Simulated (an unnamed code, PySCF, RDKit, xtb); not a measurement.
**C3H5NOSi: which of the isomers drawn lies lowest?**

A sample of isomers of C3H5NOSi is drawn. Aim: find which of them has the lowest free energy at 298.15 K, then its properties. The sample is small against all isomers, and the most stable one of this formula need not be in it.

The funnel: GFN2-xTB relaxations, single points with a density functional, relaxations at B3LYP-D3(BJ)/def2-SVP, harmonic vibrations (at GFN2-xTB), and a last energy at a higher level. All values are calculated.

1 further run of the same task is left out (set aside as unsound or not needed).

### Step 1. Possible bonding patterns

Isomers were taken from a list of plausible structures; this is a sample, not all of them. That gives 12 candidates.

| label | SMILES | spin |
| --- | --- | --- |
| c066 | C=C(C#N)O[SiH3] | singlet |
| c124 | N#CCC(=O)[SiH3] | singlet |
| c136 | N=CC1=C[SiH2]O1 | singlet |
| c188 | [SiH3]c1cnoc1 | singlet |
| c335 | C=CO[SiH2]C#N | singlet |
| c502 | N#C[C@H]([SiH3])C=O | singlet |
| c583 | C#CC(=O)N[SiH3] | singlet |
| c614 | N#C/C=C\O[SiH3] | singlet |
| c794 | [SiH3]c1ccno1 | singlet |
| c843 | [SiH3]c1ccon1 | singlet |
| c932 | [SiH3]c1ncco1 | singlet |
| c973 | N#C/C=C/[SiH2]O | singlet |

Candidates are built by distance geometry, with a force field where one applies, in up to four conformers (letters a to d).

Q: Predict the outcome of this search (final energies at CCSD(T)/def2-SVP + MP2/def2-TZVPP - MP2/def2-SVP).

| quantity | value |
| --- | --- |
| lowest structure found | N#C/C=C/[SiH2]O, singlet |
| next finalist | C=CO[SiH2]C#N, singlet, 6.3 kcal/mol higher in G |
| share at equilibrium, among the finalists | 100.0 % |
| dipole moment (PBE0/def2-SVPD) | 5.17 D |
| HOMO energy (PBE0/def2-SVPD) | -8.31 eV |
| LUMO energy (PBE0/def2-SVPD) | -2.01 eV |
| HOMO–LUMO gap (PBE0/def2-SVPD) | 6.31 eV |
| lowest excitation (TD-PBE0/def2-SVPD) | 5.87 eV (f = 0.001) |
| strongest of the states computed, same level | 5.88 eV (f = 0.460) |
| lowest triplet excitation, same level, Tamm-Dancoff | 3.47 eV |
| vertical ionisation energy | 10.25 eV |
| vertical electron affinity | 0.13 eV |
| vertical triplet less singlet | +3.46 eV |

`N#C/C=C/[SiH2]O` comes out lowest. The margin of 6.3 kcal/mol over the next finalist is beyond the usual error of the last level; it says nothing of structures that weren't ranked. r2SCAN-D4/def2-SVP, B3LYP-D3(BJ)/def2-SVP, HF/def2-SVP and MP2/def2-SVP already put its bonding pattern lowest among the structures in one piece; GFN2-xTB and HF/STO-3G favour the singlet [SiH3]c1ncco1 (c932a, not a finalist). One minimum inside the window was never screened. Lowest found is not proven lowest: the search is finite, and each finalist counts with one conformer. Only 12 drawn patterns were tried, so whole families of isomers are missing, and the result ranks this sample alone. The lowest isomer need not be the one that is made and kept in a bottle, which depends on barriers.
